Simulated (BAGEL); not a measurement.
# BrClGeH2 (SMILES [Cl][GeH2][Br]): HF/STO-3G (density fitting with qzvpp-jkfit)

We compute a single-point energy of BrClGeH2. 

Program for the calculation: BAGEL 1.2.2.

## Step 1: The system as given

The species is BrClGeH2 (5 atoms), typed as a singlet with charge 0. SMILES: `[Cl][GeH2][Br]`. The shape was changed from the relaxed one by the stated rule. At this shape the atoms don't form one bonded unit as the SMILES string has it.

Bond lengths: Cl1–Ge2 2.141 Å, Ge2–H4 1.529 Å, Ge2–H5 1.529 Å. Angles: Cl1–Ge2–H4 108.0°, Cl1–Ge2–H5 108.0°, H4–Ge2–H5 115.4°. A long contact: Ge2–Br3 3.440 Å.

## Step 2: A single-point energy at HF/STO-3G (density fitting with qzvpp-jkfit)

input.json

```json
{ "bagel": [

{
  "title": "molecule",
  "basis": "sto-3g",
  "df_basis": "qzvpp-jkfit",
  "angstrom": "true",
  "geometry": [
    { "atom": "Cl", "xyz": [      -2.537781,       0.875139,       0.343316 ] },
    { "atom": "Ge", "xyz": [      -0.807981,       0.490939,      -0.858784 ] },
    { "atom": "Br", "xyz": [       1.631600,      -0.892800,       1.133200 ] },
    { "atom": "H", "xyz": [      -1.194081,      -0.532161,      -1.927184 ] },
    { "atom": "H", "xyz": [      -0.294581,       1.830239,      -1.387784 ] }
  ]
},

{ "title": "hf", "charge": 0 },

{ "title": "print", "file": "orbitals.molden", "orbitals": "true" }

]}
```

Run with:

```bash
BAGEL_NUM_THREADS=1 BAGEL input.json > input.out
```

What it wrote:

```text
* using 1 threads per process

  ===============================================================
  ===============================================================

  *** Geometry ***

  { "atom" : "Cl", "xyz" : [     -4.795711,      1.653773,      0.648773 ] },
  { "atom" : "Ge", "xyz" : [     -1.526863,      0.927740,     -1.622867 ] },
  { "atom" : "Br", "xyz" : [      3.083277,     -1.687147,      2.141438 ] },
  { "atom" : "H", "xyz" : [     -2.256486,     -1.005639,     -3.641850 ] },
  { "atom" : "H", "xyz" : [     -0.556677,      3.458650,     -2.622532 ] },

  Number of auxiliary basis functions:      696

  Since a DF basis is specified, we compute 2- and 3-index integrals:
    o Being stored without compression. Storage requirement is 0.012 GB

  Number of basis functions:       47
  Number of electrons      :       86

    * METHOD: MOLECULE                             1.17

  *** RHF ***

  === Nuclear Repulsion ===
   412.4535877511

      * DIIS with orbital gradients will be used.

  === RHF iteration (sto-3g) ===
      0      -5051.94846427          0.00717045           0.27
      1      -5052.06242710          0.00516447           0.20
      2      -5052.09697219          0.00072970           0.20
      3      -5052.09770862          0.00013731           0.22
      4      -5052.09774010          0.00003990           0.22
      5      -5052.09774288          0.00000512           0.21
      6      -5052.09774292          0.00000098           0.20
      7      -5052.09774292          0.00000024           0.21
      8      -5052.09774292          0.00000010           0.25
      9      -5052.09774292          0.00000006           0.22
     10      -5052.09774292          0.00000004           0.23
     11      -5052.09774292          0.00000001           0.20
    * SCF iteration converged.

    * Permanent dipole moment:
           (    0.345664,    -0.483138,     1.539617) a.u.

    * METHOD: HF                                   3.24

    * METHOD: PRINT                                0.01

  ===============================================================
```

Wall time 5.1 s (1 thread of Intel Xeon at 2.50GHz (Skylake/Cascade Lake), shared host).

## Step 3: What came out

At HF/STO-3G (density fitting with qzvpp-jkfit):

| quantity | value |
| --- | --- |
| total energy | -5052.09774 Eh |
| dipole moment | 4.19 D |
| HOMO energy | -6.57 eV |
| LUMO energy | 0.92 eV |
| HOMO–LUMO gap | 7.49 eV |

One bond is far stretched, which a spin-restricted single reference describes badly; a broken-symmetry solution may lie lower.
